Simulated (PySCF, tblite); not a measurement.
# C7H12BNS: geometry, infrared bands and NMR shifts

Aim: predict the infrared bands and NMR shifts of C7H12BNS (`CC#CB(N)SCC1CC1`).

Computed with tblite 0.8.0 and PySCF 2.14.0, with density-fitted response routines of our own, on a single molecule in the gas phase. Atoms count from 0, in the outputs and in this text.

**1. The molecule as given**

22 atoms, charge 0, multiplicity 1; geometry from: force field or distance geometry start.

Bonds of the start (Å): C0–C1 1.47, C1–C2 1.20, C2–B3 1.53, B3–N4 1.53, B3–S5 1.89, S5–C6 1.82, C6–C7 1.53, C7–C8 1.53, C8–C9 1.53, C9–C7 1.53, C0–H10 1.11, C0–H11 1.10, C0–H12 1.12, N4–H13 1.04, N4–H14 1.04, C6–H15 1.11, C6–H16 1.11, C7–H17 1.10, C8–H18 1.12, C8–H19 1.10, C9–H20 1.10, C9–H21 1.11.

**2. Relaxing the molecule with GFN2-xTB**

The job: settings as JSON, then the geometry in Å.

```
{"job": {"kind": "relax", "xc": "GFN2-xTB", "basis": "xTB"}, "charge": 0, "multiplicity": 1}
C      4.618100     0.980000    -0.975500
C      3.450500     0.348600    -0.352100
C      2.513400    -0.185400     0.181600
B      1.291100    -0.841200     0.830100
N      1.284400    -2.353500     1.076400
S     -0.185800     0.203000     1.374400
C     -1.040800     0.073700    -0.227200
C     -2.330700     0.887100    -0.160600
C     -3.407100     0.447200    -1.148900
C     -3.566800     0.128200     0.333900
H      4.550500     0.841300    -2.075500
H      5.539500     0.520100    -0.588800
H      4.602000     2.068500    -0.729200
H      0.449000    -2.735700     0.579200
H      1.141400    -2.496000     2.094600
H     -1.238700    -0.999400    -0.440800
H     -0.398400     0.497600    -1.021600
H     -2.310800     1.964800     0.059000
H     -4.074000     1.274100    -1.494100
H     -3.171600    -0.431900    -1.774800
H     -3.415400    -0.936600     0.582700
H     -4.309900     0.765000     0.855700
```

Started as:

```console
$ OMP_NUM_THREADS=1 python probes_run.py task.json out
```

This one command runs all jobs of the session in turn.

Output:

```text
step      E/eV     max force
  0    -772.98290    1.883
  1    -773.18884    3.423
  2    -773.34176    1.690
  3    -773.41127    0.446
  4    -773.42988    0.320
  5    -773.45506    0.326
  6    -773.46563    0.318
  7    -773.47308    0.181
  8    -773.47610    0.129
  9    -773.47792    0.103
 10    -773.47932    0.087
 11    -773.48095    0.085
 12    -773.48286    0.099
 13    -773.48516    0.118
 14    -773.48776    0.141
 15    -773.49083    0.174
 16    -773.49488    0.190
 17    -773.50188    0.276
 18    -773.50898    1.102
 19    -773.52984    0.429
 20    -773.57097    0.536
 21    -773.57018    1.945
 22    -773.61247    0.855
 23    -773.61772    0.998
 24    -773.61485    1.025
 25    -773.66053    0.748
 26    -773.70163    0.913
 27    -773.74865    0.783
 28    -773.79686    1.181
 29    -773.77550    2.323
 30    -773.85674    0.748
 31    -773.88963    0.748
 32    -774.04563    0.846
 33    -774.10107    0.576
 34    -774.18216    0.474
 35    -774.24946    0.660
 36    -774.30233    0.582
 37    -774.31428    0.893
 38    -774.34348    0.598
 39    -774.35193    0.660
 40    -774.36297    0.338
 41    -774.37143    0.210
 42    -774.37743    0.167
 43    -774.38308    0.132
 44    -774.38639    0.121
 45    -774.38898    0.140
 46    -774.39173    0.147
 47    -774.39486    0.150
 48    -774.39838    0.156
 49    -774.40195    0.164
 50    -774.40523    0.122
 51    -774.40808    0.163
 52    -774.41058    0.161
 53    -774.41288    0.150
 54    -774.41496    0.139
 55    -774.41698    0.097
 56    -774.41887    0.103
 57    -774.42011    0.094
 58    -774.42118    0.080
 59    -774.42235    0.100
 60    -774.42371    0.111
 61    -774.42508    0.096
 62    -774.42621    0.106
 63    -774.42713    0.100
 64    -774.42802    0.071
 65    -774.42885    0.076
 66    -774.42946    0.057
 67    -774.42989    0.056
 68    -774.43030    0.063
 69    -774.43085    0.060
 70    -774.43154    0.071
 71    -774.43224    0.061
 72    -774.43292    0.082
 73    -774.43374    0.088
 74    -774.43494    0.098
 75    -774.43653    0.108
 76    -774.43815    0.088
 77    -774.43955    0.114
 78    -774.44096    0.112
 79    -774.44294    0.127
 80    -774.44606    0.168
 81    -774.45016    0.169
 82    -774.45453    0.179
 83    -774.45857    0.199
 84    -774.45232    0.441
 85    -774.46583    0.164
 86    -774.47032    0.174
 87    -774.48884    0.352
 88    -774.49587    0.257
 89    -774.50220    0.182
 90    -774.51105    0.328
 91    -774.51652    0.170
 92    -774.52149    0.116
 93    -774.53172    0.193
 94    -774.53703    0.175
 95    -774.54449    0.205
 96    -774.55115    0.205
 97    -774.55821    0.246
 98    -774.56660    0.200
 99    -774.57419    0.165
100    -774.57962    0.144
101    -774.58499    0.222
102    -774.58868    0.166
103    -774.59212    0.158
104    -774.59512    0.103
105    -774.59736    0.093
106    -774.59982    0.108
107    -774.60136    0.235
108    -774.60241    0.291
109    -774.60384    0.100
110    -774.60576    0.160
111    -774.60701    0.143
112    -774.60799    0.071
113    -774.60885    0.079
114    -774.60983    0.087
115    -774.61083    0.106
116    -774.61182    0.083
117    -774.61274    0.062
118    -774.61367    0.062
119    -774.61472    0.092
120    -774.61604    0.143
121    -774.61772    0.139
122    -774.61987    0.147
123    -774.62223    0.124
124    -774.62463    0.145
125    -774.62719    0.126
126    -774.63076    0.127
127    -774.63501    0.167
128    -774.63925    0.186
129    -774.64318    0.186
130    -774.64673    0.132
131    -774.64923    0.162
132    -774.65128    0.111
133    -774.65281    0.087
134    -774.65463    0.103
135    -774.65676    0.123
136    -774.65974    0.191
137    -774.66200    0.178
138    -774.66388    0.130
139    -774.66507    0.114
140    -774.66674    0.121
141    -774.66845    0.088
142    -774.66940    0.102
143    -774.67012    0.054
144    -774.67082    0.113
145    -774.67154    0.153
146    -774.67260    0.148
147    -774.67372    0.095
148    -774.67474    0.082
149    -774.67603    0.140
150    -774.67783    0.157
151    -774.67980    0.100
152    -774.68158    0.092
153    -774.68307    0.135
154    -774.68454    0.115
155    -774.68626    0.109
156    -774.68841    0.137
157    -774.69007    0.136
158    -774.69202    0.124
159    -774.69407    0.114
160    -774.69615    0.146
161    -774.69910    0.239
162    -774.70262    0.235
163    -774.70824    0.139
164    -774.71078    0.124
165    -774.71406    0.121
166    -774.71582    0.119
167    -774.71652    0.107
168    -774.71726    0.052
169    -774.71800    0.038
170    -774.71833    0.045
171    -774.71870    0.039
172    -774.71896    0.039
173    -774.71927    0.047
174    -774.71961    0.051
175    -774.71994    0.039
176    -774.72019    0.028
177    -774.72037    0.030
178    -774.72051    0.026
179    -774.72062    0.021
180    -774.72069    0.019
181    -774.72074    0.016
182    -774.72078    0.018
183    -774.72083    0.016
184    -774.72089    0.020
185    -774.72096    0.020
186    -774.72102    0.015
187    -774.72108    0.015
188    -774.72113    0.016
189    -774.72117    0.018
190    -774.72121    0.014
191    -774.72124    0.014
192    -774.72129    0.018
193    -774.72135    0.020
194    -774.72142    0.018
195    -774.72152    0.022
196    -774.72166    0.026
197    -774.72183    0.032
198    -774.72205    0.035
199    -774.72230    0.038
200    -774.72261    0.052
201    -774.72296    0.065
202    -774.72334    0.071
203    -774.72366    0.054
204    -774.72394    0.042
205    -774.72419    0.042
206    -774.72445    0.036
207    -774.72464    0.027
208    -774.72481    0.031
209    -774.72497    0.023
210    -774.72509    0.024
211    -774.72516    0.017
212    -774.72519    0.009
```

The steps of the relaxation: (not every step is listed)

| step | energy from step 0 (eV) | largest force (eV/Å) |
| --- | --- | --- |
| 0 | 0.0000 | 1.8826 |
| 1 | -0.2059 | 3.4227 |
| 2 | -0.3589 | 1.6900 |
| 3 | -0.4284 | 0.4461 |
| 4 | -0.4470 | 0.3201 |
| 5 | -0.4722 | 0.3257 |
| 6 | -0.4827 | 0.3183 |
| 7 | -0.4902 | 0.1810 |
| 8 | -0.4932 | 0.1290 |
| 27 | -0.7658 | 0.7829 |
| 46 | -1.4088 | 0.1466 |
| 65 | -1.4460 | 0.0765 |
| 84 | -1.4694 | 0.4414 |
| 103 | -1.6092 | 0.1580 |
| 122 | -1.6370 | 0.1468 |
| 141 | -1.6856 | 0.0879 |
| 160 | -1.7133 | 0.1459 |
| 179 | -1.7377 | 0.0207 |
| 198 | -1.7391 | 0.0349 |
| 207 | -1.7417 | 0.0272 |
| 208 | -1.7419 | 0.0314 |
| 209 | -1.7421 | 0.0231 |
| 210 | -1.7422 | 0.0244 |
| 211 | -1.7423 | 0.0173 |
| 212 | -1.7423 | 0.0094 |

Close pairs (by a distance rule), those that changed most:

| bond | before (Å) | after (Å) | change (Å) |
| --- | --- | --- | --- |
| B3–N4 | 1.532 | 1.392 | -0.140 |
| B3–S5 | 1.889 | 1.820 | -0.069 |
| N4–H13 | 1.045 | 1.005 | -0.040 |
| C8–H18 | 1.117 | 1.079 | -0.038 |
| C7–C9 | 1.532 | 1.499 | -0.034 |
| N4–H14 | 1.038 | 1.005 | -0.033 |
| C9–H21 | 1.109 | 1.079 | -0.030 |
| C8–C9 | 1.525 | 1.498 | -0.027 |

The final coordinates are the input of the step that follows.

**3. Harmonic vibrations with GFN2-xTB**

The job: settings as JSON, then the geometry in Å.

```
{"job": {"kind": "ir", "xc": "GFN2-xTB", "basis": "xTB"}, "charge": 0, "multiplicity": 1}
C      3.563299     0.970110    -1.349052
C      2.746852     0.170613    -0.462968
C      2.077462    -0.500571     0.283012
B      1.209254    -1.347716     1.187571
N      1.768479    -2.086581     2.226653
S     -0.591743    -1.459910     0.954109
C     -0.939464    -0.304743    -0.438025
C     -2.037851     0.650385    -0.067689
C     -2.876962     1.266936    -1.148423
C     -3.468508     0.237063    -0.235978
H      3.304094     0.759181    -2.386827
H      4.618415     0.743842    -1.194620
H      3.396885     2.029869    -1.154245
H      2.752487    -2.104669     2.428425
H      1.221076    -2.663868     2.841318
H     -1.233688    -0.917854    -1.290248
H     -0.012208     0.220164    -0.667699
H     -1.801353     1.268547     0.790260
H     -3.183836     2.295578    -1.034827
H     -2.673003     0.985940    -2.170619
H     -3.663332    -0.746369    -0.635702
H     -4.186766     0.553437     0.504130
```

Output:

```text
mode    cm-1     km/mol
  1     -24.5      0.27
  2     -21.5      0.47
  3      41.7      1.00
  4      44.3      1.43
  5      74.3      0.71
  6     132.0      1.93
  7     165.5      3.67
  8     194.9      2.65
  9     254.5      0.86
 10     283.4      1.25
 11     321.7      0.74
 12     362.2      1.52
 13     384.1      0.40
 14     411.8      0.89
 15     450.7      2.83
 16     512.5     98.92
 17     524.3     14.16
 18     554.5    126.00
 19     727.8      2.36
 20     743.2     10.35
 21     795.9      0.28
 22     832.4      2.82
 23     876.6      3.48
 24     881.6      2.99
 25     968.1    185.16
 26     985.6      3.15
 27    1015.3      7.10
 28    1016.4      8.05
 29    1023.0      5.89
 30    1067.2      0.64
 31    1071.4      0.77
 32    1096.7      2.05
 33    1111.9      0.57
 34    1153.9      0.63
 35    1157.7    120.74
 36    1197.2      0.49
 37    1228.6      8.89
 38    1256.1      0.93
 39    1352.4    163.20
 40    1385.2      0.47
 41    1388.1      1.32
 42    1438.0      0.62
 43    1446.1      0.40
 44    1454.1      5.17
 45    1455.5      5.31
 46    1492.5      0.82
 47    1521.3    141.58
 48    2331.6    150.00
 49    2979.4      8.92
 50    2981.4      7.94
 51    2997.0     23.21
 52    2998.2     23.45
 53    3006.3     32.41
 54    3044.4     24.33
 55    3088.0     26.26
 56    3091.3      3.85
 57    3094.7     23.21
 58    3112.1     63.99
 59    3501.5      8.69
 60    3540.8      1.19
```

The strongest bands and the atoms that carry them (share of the mass-weighted mode):

| cm⁻¹ | km/mol | atoms |
| --- | --- | --- |
| 512 | 98.9 | H13 55 %, B3 21 %, C2 11 % |
| 554 | 126.0 | H14 82 %, N4 13 % |
| 968 | 185.2 | B3 28 %, C0 15 %, H13 13 %, H14 13 % |
| 1158 | 120.7 | B3 31 %, C2 19 %, C1 14 %, C0 13 % |
| 1352 | 163.2 | B3 59 %, N4 13 % |
| 1521 | 141.6 | H14 40 %, H13 39 %, N4 17 % |
| 2332 | 150.0 | C1 52 %, C2 46 % |
| 3112 | 64.0 | H21 36 %, H20 25 %, H18 14 %, H19 14 % |

**4. NMR shieldings: PBE0/pcSseg-1**

The job, as its differences from that of step 3:

```diff
@@ -1,2 +1,2 @@
-{"job": {"kind": "ir", "xc": "GFN2-xTB", "basis": "xTB"}, "charge": 0, "multiplicity": 1}
+{"job": {"kind": "nmr", "xc": "PBE0", "basis": "pcSseg-1"}, "charge": 0, "multiplicity": 1}
 C      3.563299     0.970110    -1.349052
```

With the program's defaults for keys left out, this is: GIAO PBE0/pcSseg-1 NMR shielding, non-relativistic, gas phase.

Output:

```text
coarse grid: 18816 points
cycle   1  E = -751.0002154423  dE =  1.365e+00  |g| = 5.326e-01  |ddm| = 4.485e+00
cycle   2  E = -750.9760624665  dE =  2.415e-02  |g| = 6.347e-01  |ddm| = 1.091e+00
cycle   3  E = -751.0664755473  dE = -9.041e-02  |g| = 1.977e-01  |ddm| = 6.066e-01
cycle   4  E = -751.0759105974  dE = -9.435e-03  |g| = 5.157e-02  |ddm| = 1.765e-01
cycle   5  E = -751.0764676246  dE = -5.570e-04  |g| = 1.936e-02  |ddm| = 5.011e-02
cycle   6  E = -751.0765562471  dE = -8.862e-05  |g| = 3.768e-03  |ddm| = 2.028e-02
cycle   7  E = -751.0765588772  dE = -2.630e-06  |g| = 1.341e-03  |ddm| = 4.206e-03
final grid: 176872 points
cycle   8  E = -751.1352566138  dE = -4.866e-05  |g| = 1.159e-02  |ddm| = 4.174e-02
cycle   9  E = -751.1352365545  dE =  2.006e-05  |g| = 1.472e-02  |ddm| = 2.447e-02
cycle  10  E = -751.1352901809  dE = -5.363e-05  |g| = 1.285e-03  |ddm| = 1.430e-02
cycle  11  E = -751.1352905542  dE = -3.733e-07  |g| = 5.044e-04  |ddm| = 1.430e-03
cycle  12  E = -751.1352906053  dE = -5.106e-08  |g| = 2.199e-04  |ddm| = 5.016e-04
cycle  13  E = -751.1352906167  dE = -1.142e-08  |g| = 4.648e-05  |ddm| = 1.830e-04
cycle  14  E = -751.1352906172  dE = -5.377e-10  |g| = 1.228e-05  |ddm| = 5.768e-05
converged SCF energy = -751.1352906172

GIAO shielding tensors (ppm)
atom      isotropic    diamagn.    paramagn.     s11        s22        s33       span
  0 C      180.858     251.834     -70.976    173.172    173.486    195.917     22.744
  1 C       70.351     276.243    -205.892     -7.406     -4.759    223.217    230.623
  2 C       99.267     257.619    -158.352      8.025     14.493    275.283    267.258
  3 B       68.908     195.090    -126.182     32.889     65.851    107.985     75.096
  4 N      170.936     315.764    -144.828     87.001    207.837    217.969    130.969
  5 S      516.795    1060.943    -544.148    383.319    533.462    633.604    250.285
  6 C      140.890     251.748    -110.858    114.834    143.551    164.285     49.451
  7 C      170.317     243.183     -72.867    136.695    160.501    213.755     77.060
  8 C      179.446     255.023     -75.577    152.116    176.370    209.851     57.734
  9 C      178.726     258.068     -79.342    146.976    176.223    212.979     66.004
 10 H       29.511      30.709      -1.198     24.465     28.235     35.834     11.369
 11 H       29.534      24.115       5.418     24.169     27.639     36.794     12.626
 12 H       29.502      30.964      -1.461     24.617     28.034     35.856     11.239
 13 H       28.064      29.077      -1.013     22.204     25.340     36.648     14.444
 14 H       28.378      30.204      -1.826     22.295     27.062     35.778     13.483
 15 H       29.695      35.102      -5.407     23.909     31.080     34.096     10.188
 16 H       27.726      37.012      -9.287     20.366     27.206     35.605     15.239
 17 H       30.846      32.776      -1.930     23.911     29.979     38.648     14.737
 18 H       31.194      30.898       0.296     25.485     26.579     41.519     16.034
 19 H       31.566      32.432      -0.866     25.888     29.084     39.728     13.840
 20 H       31.570      32.729      -1.159     26.385     28.942     39.383     12.998
 21 H       31.140      31.218      -0.078     25.700     26.377     41.343     15.643
```

Run time: 78 s. Hardware: 1 thread of Arm Neoverse V1, shared host; peak memory 1.1 GiB.

Shifts follow as δ = σ(reference) − σ, with reference shieldings (ppm) from runs at the same level and on the same kind of geometry: ¹H TMS 31.72, ¹³C TMS 186.9, ¹⁵N NH3 267.7, ¹¹B BF3·OEt2 100.1, ³³S CS2 504. The references are single molecules in the gas phase, so shifts against H2O, NH3, PH3, H3PO4 or CFCl3 are not on the usual liquid scales and can be off by tens of ppm. Atoms listed in one row are averaged.

| atoms | environment | σ (ppm) | δ (ppm) | δ scaled to CDCl3 |
| --- | --- | --- | --- | --- |
| C1 | alkyne carbon | 70.4 | 116.6 | 111.9 |
| C2 | alkyne carbon | 99.3 | 87.7 | 83.6 |
| C6 | sp3 CH2 bonded to S | 140.9 | 46.0 | 38.6 |
| C7 | three-membered-ring carbon | 170.3 | 16.6 | 14.3 |
| C8, C9 | three-membered-ring carbon | 179.1 | 7.8 | 5.7 |
| C0 | propargylic methyl carbon | 180.9 | 6.1 | 4.0 |
| H13, H14 | hydrogen on a nitrogen bonded to B | 28.22 | 3.50 | – |
| H15, H16 | hydrogen on an sp3 CH2 bonded to S | 28.71 | 3.01 | 2.94 |
| H10, H11, H12 | hydrogen on a propargylic methyl carbon | 29.52 | 2.20 | 2.18 |
| H17 | hydrogen on a three-membered-ring carbon | 30.85 | 0.87 | 0.93 |
| H18, H21 | hydrogen on a three-membered-ring carbon | 31.17 | 0.55 | 0.62 |
| H19, H20 | hydrogen on a three-membered-ring carbon | 31.57 | 0.15 | 0.25 |
| B3 | boron bonded to C, N, S | 68.9 | 31.2 | – |
| N4 | nitrogen bonded to B, 2 H | 170.9 | 96.8 | – |
| S5 | sulfur bonded to C, B | 517 | -13 | – |

The scaled column applies a straight-line fit of computed shieldings to shifts measured in CDCl3, with any fitted terms for Cl, Br or S neighbours (root-mean-square error 0.16 ppm for H, 1.9 ppm for C).

The run also stored atomic charges by several schemes (e):

| atoms | Mulliken | IAO | Hirshfeld | ESP fit |
| --- | --- | --- | --- | --- |
| C0 | -0.16 | -0.44 | -0.09 | -0.56 |
| C1 | -0.25 | -0.01 | -0.02 | 0.27 |
| C2 | -0.25 | -0.19 | -0.14 | -0.52 |
| B3 | 0.45 | 0.08 | 0.12 | 0.65 |
| N4 | -0.45 | -0.54 | -0.24 | -1.02 |
| S5 | -0.22 | 0.02 | -0.06 | -0.36 |
| C6 | -0.26 | -0.31 | -0.07 | -0.29 |
| C7 | -0.29 | -0.13 | -0.05 | 0.11 |
| C8, C9 | -0.19 | -0.30 | -0.09 | -0.35 |

Mayer bond orders: C0–C1 1.18, C1–C2 2.58, C2–B3 1.03, B3–N4 1.33, B3–S5 1.02, S5–C6 1.01, C6–C7 1.01, C7–C8 0.95, C8–C9 0.98, C9–C7 0.94.

Ring of atoms C7, C8, C9: NICS(0) -43.8, NICS(1) -8.6, NICS(1)zz -21.9 ppm (means of both faces).

In rings of three or four atoms NICS is ruled by the nearby σ bonds, so it says little on aromaticity.

Orbitals, density, ELF and potential are computed afterwards from the orbital file.

Frontier orbitals at PBE0/pcSseg-1, with the share of their density that lies nearest to each atom:

| orbital | energy (eV) | lies on |
| --- | --- | --- |
| HOMO | -6.46 | S5 67 %; N4 11 % |
| LUMO | -0.17 | B3 30 %; C1 25 %; C2 16 % |

ELF in a plane through or near 11 of the atoms.

Ten even steps from ' ' (0.00) to '@' (1.00):
```
                                                        
                                                        
                                                        
                                                        
                ..                                      
      ..==--::==++::                                    
      @@@@@@%%::----                ::==--..            
      @@@@@@@@::++++::..    ::    ..++****==::          
      ..==--::##::--##--..%%@@++..==%%--::**--          
            --##**%%%%++..%%@@##%%##==**####++..        
          ..==##%%**--**  ..**==%%%%######==##--        
            ..--++%%@@**==++**##::..==**++##%%++..      
                  ----##%%##..--##..  ......::          
          ..**%%**##%%==**##==##%%++                    
          ==@@@@@@::**--  ::##%%##==                    
            ++**==%%@@@@    --==--..                    
                  %%@@@@..                              
                    ::                                  
                                                        
                                                        
```
The map spans 14.0 Å across and 12.7 Å up, centred on the molecule. Atoms in the plane (x, y in Å): C0 (-3.3, 2.1), C1 (-2.7, 0.8), C2 (-2.2, -0.3), B3 (-1.5, -1.7), N4 (-2.2, -2.9), C8 (3.1, 1.1), C9 (3.5, -0.3), H11 (-4.4, 2.0), H13 (-3.2, -2.9), H14 (-1.8, -3.8), H16 (0.1, 0.5).

log10 of the density (e/Å³) in the same plane.

Ten even steps from '0' (-4.0) to '9' (1.5):
```
0000000000000000000000000000
0000000000000000000000000000
0000000000000000000000000000
0000012222100000000000000000
0001233443210000001111100000
0013455665320000123333210000
0024577876432122335555421000
0024577876543333446776532000
0013455777654565567986532000
0001245678765677777777643100
0000134679765567777797653100
0000123567776667656666643100
0000023456897787654444432000
0000034667776777653333211000
0000135778765555542100000000
0000024567764444331000000000
0000002345553222110000000000
0000000112321000000000000000
0000000000000000000000000000
0000000000000000000000000000
```
The map spans 14.0 Å across and 12.7 Å up, centred on the molecule. Atoms in the plane (x, y in Å): C0 (-3.3, 2.1), C1 (-2.7, 0.8), C2 (-2.2, -0.3), B3 (-1.5, -1.7), N4 (-2.2, -2.9), C8 (3.1, 1.1), C9 (3.5, -0.3), H11 (-4.4, 2.0), H13 (-3.2, -2.9), H14 (-1.8, -3.8), H16 (0.1, 0.5).

On the surface of density 0.002 e/bohr³ the electrostatic potential runs from -1.16 V near S5 to 1.49 V near H13.

**5. Results**

| quantity | value |
| --- | --- |
| strongest single infrared mode (GFN2-xTB) | 968 cm⁻¹, 185 km/mol |
| zero-point energy (GFN2-xTB) | 111.0 kcal/mol |
| ¹³C shifts against TMS (PBE0/pcSseg-1, means over atoms taken as alike) | 116.6, 87.7, 46.0, 16.6, 7.8, 6.1 ppm |
| ¹H shifts against TMS (PBE0/pcSseg-1, means over atoms taken as alike) | 3.50, 3.01, 2.20, 0.87, 0.55, 0.15 ppm |
| ¹¹B shifts against BF3·OEt2 (PBE0/pcSseg-1) | 31.2 ppm |
| ¹⁵N shifts against NH3 (PBE0/pcSseg-1) | 96.8 ppm |
| ³³S shifts against CS2 (PBE0/pcSseg-1) | -13 ppm |
| surface potential, least and greatest | -1.16 V and 1.49 V |

In words: Over 212 steps the energy fell by 1.742 eV; of the close pairs, B3–N4 changed most, 1.532 to 1.392 Å. The lowest mode is imaginary (24i cm⁻¹), so the xTB geometry is not a minimum. The strongest single mode, at 968 cm⁻¹, has its largest shares on B3, C0, H13 and H14 (the list is cut at 4 atoms). Unscaled tight-binding wavenumbers are off by several per cent, some by more. Its intensities can rank the bands wrongly. At PBE0/pcSseg-1: The widest tensor belongs to C2: span 267 ppm, with a paramagnetic part of -158 ppm.
